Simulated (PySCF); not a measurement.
**SnH2BrCl (SMILES [Cl][SnH2][Br]): levels of theory compared**

Wanted: a comparison of 6 runs (HF/STO-3G, HF/3-21G, wB97X/STO-3G, PBE0/def2-SVP, BP86/def2-SVPD, MP2/def2-TZVP) of SnH2BrCl. Input form: a Python script.

Program for the calculation: PySCF 2.14.0.

**1. The system as given**

SnH2BrCl has 5 atoms, charge 0, and is taken as a singlet. SMILES: `[Cl][SnH2][Br]`. The coordinates come from a PBE0-D4/def2-TZVP relaxation.

Bond lengths: Cl1–Sn2 2.319 Å, Sn2–Br3 2.465 Å, Sn2–H4 1.696 Å, Sn2–H5 1.696 Å. Angles: Cl1–Sn2–Br3 107.0°, Cl1–Sn2–H4 107.4°, Cl1–Sn2–H5 107.4°, Br3–Sn2–H4 108.3°, Br3–Sn2–H5 108.3°, H4–Sn2–H5 117.9°.

**2. Energy and forces at HF/STO-3G (run 1)**

input.py

```python
# [Cl][SnH2][Br]
import pyscf.grad
from pyscf import gto

mol = gto.Mole()
mol.atom = '''
Cl    -3.784932     0.979445    -1.417295
Sn     0.141729     0.148155     0.340340
Br     2.294128    -2.856132    -2.494061
H     -0.353001    -1.303911     3.154520
H      1.796374     2.893171     0.338072
'''
mol.basis = 'sto-3g'
mol.verbose = 4
mol.unit = 'bohr'
mol.spin = 0
mol.max_memory = 1860
mol.build()

mf = mol.RHF()
mf.conv_tol = 1e-10
mf.kernel()
if not mf.converged:
    mf = mf.newton().run(mf.mo_coeff, mf.mo_occ)

energy = mf.e_tot
print('Final energy', energy)
grad = mf.Gradients().kernel()
dip = mf.dip_moment()
pop, q = mf.mulliken_pop()
```

Run with:

```sh
$ OMP_NUM_THREADS=1 python input.py
```

Output:

```text
PySCF version 2.14.0

[INPUT] num. atoms = 5
[INPUT] num. electrons = 104
[INPUT] charge = 0
[INPUT] spin (= nelec alpha-beta = 2S) = 0
[INPUT] symmetry False subgroup None
[INPUT] Mole.unit = bohr
[INPUT] Symbol           X                Y                Z      unit          X                Y                Z       unit  Magmom
[INPUT]  1 Cl    -2.002899759282   0.518299973350  -0.750000215151 AA   -3.784932000000   0.979445000000  -1.417295000000 Bohr   0.0
[INPUT]  2 Sn     0.074999756926   0.078400249684   0.180100171965 AA    0.141729000000   0.148155000000   0.340340000000 Bohr   0.0
[INPUT]  3 Br     1.214000256533  -1.511399965779  -1.319800243844 AA    2.294128000000  -2.856132000000  -2.494061000000 Bohr   0.0
[INPUT]  4 H     -0.186800084632  -0.689999986268   1.669300095391 AA   -0.353001000000  -1.303911000000   3.154520000000 Bohr   0.0
[INPUT]  5 H      0.950600183089   1.531000160495   0.178899998050 AA    1.796374000000   2.893171000000   0.338072000000 Bohr   0.0

[... 42 lines left out ...]
converged SCF energy = -8963.85321374891
Final energy -8963.853213748906
[... 11 lines left out ...]
Dipole moment(X, Y, Z, Debye):  1.88596,  0.94390,  2.84562
[... 23 lines left out ...]
pop of  1 Sn 4pz          1.99557
pop of  1 Sn 5px          0.55071
pop of  1 Sn 5py          0.72433
pop of  1 Sn 5pz          0.68916
pop of  1 Sn 3dxy         1.99964
pop of  1 Sn 3dyz         1.99966
pop of  1 Sn 3dz^2        1.99966
pop of  1 Sn 3dxz         1.99982
pop of  1 Sn 3dx2-y2      1.99979
pop of  1 Sn 4dxy         1.98961
pop of  1 Sn 4dyz         1.98990
pop of  1 Sn 4dz^2        1.99018
pop of  1 Sn 4dxz         1.99472
pop of  1 Sn 4dx2-y2      1.99387
pop of  2 Br 1s           2.00000
pop of  2 Br 2s           1.99984
pop of  2 Br 3s           1.99961
pop of  2 Br 4s           1.97310
pop of  2 Br 2px          1.99995
pop of  2 Br 2py          1.99992
pop of  2 Br 2pz          1.99992
pop of  2 Br 3px          1.99719
pop of  2 Br 3py          1.99535
pop of  2 Br 3pz          1.99583
pop of  2 Br 4px          1.83298
pop of  2 Br 4py          1.72409
pop of  2 Br 4pz          1.75283
pop of  2 Br 3dxy         1.99978
pop of  2 Br 3dyz         1.99965
pop of  2 Br 3dz^2        1.99995
pop of  2 Br 3dxz         1.99981
pop of  2 Br 3dx2-y2      1.99994
pop of  3 H 1s            1.14821
pop of  4 H 1s            1.14821
 ** Mulliken atomic charges  **
charge of    0Cl =     -0.43887
charge of    1Sn =      1.00505
charge of    2Br =     -0.26975
charge of    3H =     -0.14821
charge of    4H =     -0.14821
```

Wall time 6 s (1 thread of Intel Xeon at 2.70GHz, shared host); peak memory 0.13 GiB.

**3. Energy and forces at HF/3-21G (run 2)**

input.py

```python
# [Cl][SnH2][Br]
from pyscf import gto

mol = gto.M(
    atom='''
Cl    -3.784932     0.979445    -1.417295
Sn     0.141729     0.148155     0.340340
Br     2.294128    -2.856132    -2.494061
H     -0.353001    -1.303911     3.154520
H      1.796374     2.893171     0.338072
''',
    verbose=4,
    charge=0,
    max_memory=1860,
    spin=0,
    basis='3-21g',
    unit='bohr',
)

myscf = mol.RHF()
myscf.conv_tol = 1e-10
myscf.kernel()
if not myscf.converged:
    myscf = myscf.newton().run(myscf.mo_coeff, myscf.mo_occ)

e_final = myscf.e_tot
print('E = %.10f Eh' % e_final)
grad = myscf.nuc_grad_method().kernel()
myscf.analyze()
```

Run with:

```sh
$ OMP_NUM_THREADS=1 python input.py
```

Output:

```text
PySCF version 2.14.0

[INPUT] num. atoms = 5
[INPUT] num. electrons = 104
[INPUT] charge = 0
[INPUT] spin (= nelec alpha-beta = 2S) = 0
[INPUT] symmetry False subgroup None
[INPUT] Mole.unit = bohr
[INPUT] Symbol           X                Y                Z      unit          X                Y                Z       unit  Magmom
[INPUT]  1 Cl    -2.002899759282   0.518299973350  -0.750000215151 AA   -3.784932000000   0.979445000000  -1.417295000000 Bohr   0.0
[INPUT]  2 Sn     0.074999756926   0.078400249684   0.180100171965 AA    0.141729000000   0.148155000000   0.340340000000 Bohr   0.0
[INPUT]  3 Br     1.214000256533  -1.511399965779  -1.319800243844 AA    2.294128000000  -2.856132000000  -2.494061000000 Bohr   0.0
[INPUT]  4 H     -0.186800084632  -0.689999986268   1.669300095391 AA   -0.353001000000  -1.303911000000   3.154520000000 Bohr   0.0
[INPUT]  5 H      0.950600183089   1.531000160495   0.178899998050 AA    1.796374000000   2.893171000000   0.338072000000 Bohr   0.0

[... 63 lines left out ...]
DFT Exchange-Correlation Energy =     -276.688603267236431
[... 8 lines left out ...]
MO #7   energy= -104.100647728389  occ= 2
[... 6 lines left out ...]
MO #14  energy= -26.9921415401274  occ= 2
[... 6 lines left out ...]
MO #21  energy= -10.4943193597248  occ= 2
[... 6 lines left out ...]
MO #28  energy= -7.35161588697396  occ= 2
[... 6 lines left out ...]
MO #35  energy= -3.08479532456634  occ= 2
[... 6 lines left out ...]
MO #42  energy= -1.49636201209141  occ= 2
[... 6 lines left out ...]
MO #49  energy= -0.459642530341729 occ= 2
[... 6 lines left out ...]
MO #56  energy= 0.187650712999985  occ= 0
[... 6 lines left out ...]
MO #63  energy= 0.817392333634214  occ= 0
[... 6 lines left out ...]
MO #70  energy= 1.32603655438005   occ= 0
[... 39 lines left out ...]
pop of  1 Sn 3dxz         1.99995
pop of  1 Sn 3dx2-y2      1.99996
pop of  1 Sn 4dxy         1.99930
pop of  1 Sn 4dyz         1.99924
pop of  1 Sn 4dz^2        1.99934
pop of  1 Sn 4dxz         1.99960
pop of  1 Sn 4dx2-y2      1.99956
pop of  2 Br 1s           2.00000
pop of  2 Br 2s           1.99991
pop of  2 Br 3s           1.99951
pop of  2 Br 4s           1.91198
pop of  2 Br 5s           0.00538
pop of  2 Br 2px          1.99998
pop of  2 Br 2py          1.99998
pop of  2 Br 2pz          1.99998
pop of  2 Br 3px          1.99982
pop of  2 Br 3py          1.99980
pop of  2 Br 3pz          1.99981
pop of  2 Br 4px          1.83868
pop of  2 Br 4py          1.76082
pop of  2 Br 4pz          1.77914
pop of  2 Br 5px          0.00101
pop of  2 Br 5py          0.00112
pop of  2 Br 5pz          0.00105
pop of  2 Br 3dxy         1.99990
pop of  2 Br 3dyz         1.99985
pop of  2 Br 3dz^2        1.99996
pop of  2 Br 3dxz         1.99990
pop of  2 Br 3dx2-y2      1.99995
pop of  3 H 1s            1.11132
pop of  3 H 2s            0.00191
pop of  4 H 1s            1.11132
pop of  4 H 2s            0.00191
 ** Mulliken atomic charges  **
charge of    0Cl =     -0.40176
charge of    1Sn =      0.92575
charge of    2Br =     -0.29753
charge of    3H =     -0.11323
charge of    4H =     -0.11323
Dipole moment(X, Y, Z, Debye):  1.91768,  1.08027,  3.07306
```

Wall time 9.3 s (1 thread of Intel Xeon at 2.70GHz, shared host); peak memory 0.14 GiB.

Runs 3 to 5 aren't shown in full; the table further down has their settings and results.

**4. Energy and gradient at MP2/def2-TZVP (core potential) (run 6)**

input.py

```python
from pyscf import gto, scf, mp

mol = gto.M(
    atom='''
Cl    -3.784932     0.979445    -1.417295
Sn     0.141729     0.148155     0.340340
Br     2.294128    -2.856132    -2.494061
H     -0.353001    -1.303911     3.154520
H      1.796374     2.893171     0.338072
''',
    ecp={'Sn': 'def2-svp'},
    basis='def2-tzvp',
    max_memory=1860,
    verbose=3,
    unit='bohr',
)

calc0 = scf.RHF(mol)
calc0.conv_tol = 1e-10
calc0.kernel()
if not calc0.converged:
    calc0 = calc0.newton().run(calc0.mo_coeff, calc0.mo_occ)

pt = mp.MP2(calc0, frozen=18).run()
e_tot = pt.e_tot
print(f'total energy: {e_tot:.8f} hartree')
grad = pt.nuc_grad_method().kernel()
calc0.analyze()
```

Run with:

```sh
$ OMP_NUM_THREADS=1 python input.py
```

Output:

```text
converged SCF energy = -3246.53360186769
[... 15 lines left out ...]
MO #4   energy= -58.5163370516021  occ= 2
[... 12 lines left out ...]
MO #17  energy= -4.11671623295994  occ= 2
[... 12 lines left out ...]
MO #30  energy= -1.00274602289981  occ= 2
[... 12 lines left out ...]
MO #43  energy= 0.175898867086227  occ= 0
[... 12 lines left out ...]
MO #56  energy= 0.438991017522956  occ= 0
[... 12 lines left out ...]
MO #69  energy= 0.759504880079557  occ= 0
[... 12 lines left out ...]
MO #82  energy= 1.30163111203636   occ= 0
[... 12 lines left out ...]
MO #95  energy= 1.81567977874989   occ= 0
[... 12 lines left out ...]
MO #108 energy= 2.20854048990327   occ= 0
[... 12 lines left out ...]
MO #121 energy= 2.58930657858374   occ= 0
[... 12 lines left out ...]
MO #134 energy= 4.45492806812867   occ= 0
[... 12 lines left out ...]
MO #147 energy= 114.062165880429   occ= 0
[... 6 lines left out ...]
Dipole moment(X, Y, Z, Debye):  1.12529,  0.93474,  2.25156
```

It took 2.8 min on 1 thread of Intel Xeon at 2.70GHz, shared host; peak memory 2 GiB.

**5. Overview of the runs**

```csv
run,level,integration grid,core potential,energy (Eh),dipole moment (D) of the reference,HOMO energy (eV),LUMO energy (eV),wall time
1,HF/STO-3G,–,–,-8963.853214,3.54,-8.69,7.35,6 s
2,HF/3-21G,–,–,-9014.862715,3.78,-11.44,1.98,9.3 s
3,wB97X/STO-3G,5,–,-8968.083924,3.30,-8.00,5.30,29 s
4,PBE0/def2-SVP (core potential),5,def2-svp,-3249.023651,2.49,-8.42,-1.36,41 s
5,BP86/def2-SVPD (core potential),5,def2-svp,-3249.913773,2.37,-7.41,-2.73,70 s
6,MP2/def2-TZVP (core potential),–,def2-svp,-3247.307441,2.69,-11.49,1.81,2.8 min
```

**6. Summary of results**

```
                                           quantity           value
                                run 6: total energy  -3247.30744 Eh
        run 6: dipole moment (Hartree–Fock density)          2.69 D
         run 6: HOMO energy (Hartree–Fock orbitals)       -11.49 eV
         run 6: LUMO energy (Hartree–Fock orbitals)         1.81 eV
       run 6: HOMO–LUMO gap (Hartree–Fock orbitals)        13.31 eV
run 6: correlation energy (18 core orbitals frozen)      -773.8 mEh
                    run 6: largest force on an atom      0.280 eV/Å
```

What this shows: Over runs 1, 2, 3, 4, 5 the dipole moment (its size) runs from 2.37 D (BP86/def2-SVPD) to 3.78 D (HF/3-21G). The two ends differ in method and basis and core potential. Over runs 1, 2, 3, 4, 5 the HOMO–LUMO gap runs from 4.67 eV (BP86/def2-SVPD) to 16.04 eV (HF/STO-3G). Totals of different functionals can't be ranked against each other. Some runs of one species differ in core potentials or relativity; totals across that change don't compare. In runs 1, 3 the basis is minimal, so the values are rough. In runs 1, 2, 3 relativity is left out where basis or elements ask for it. All runs together took 5.4 min, the longest 2.8 min.
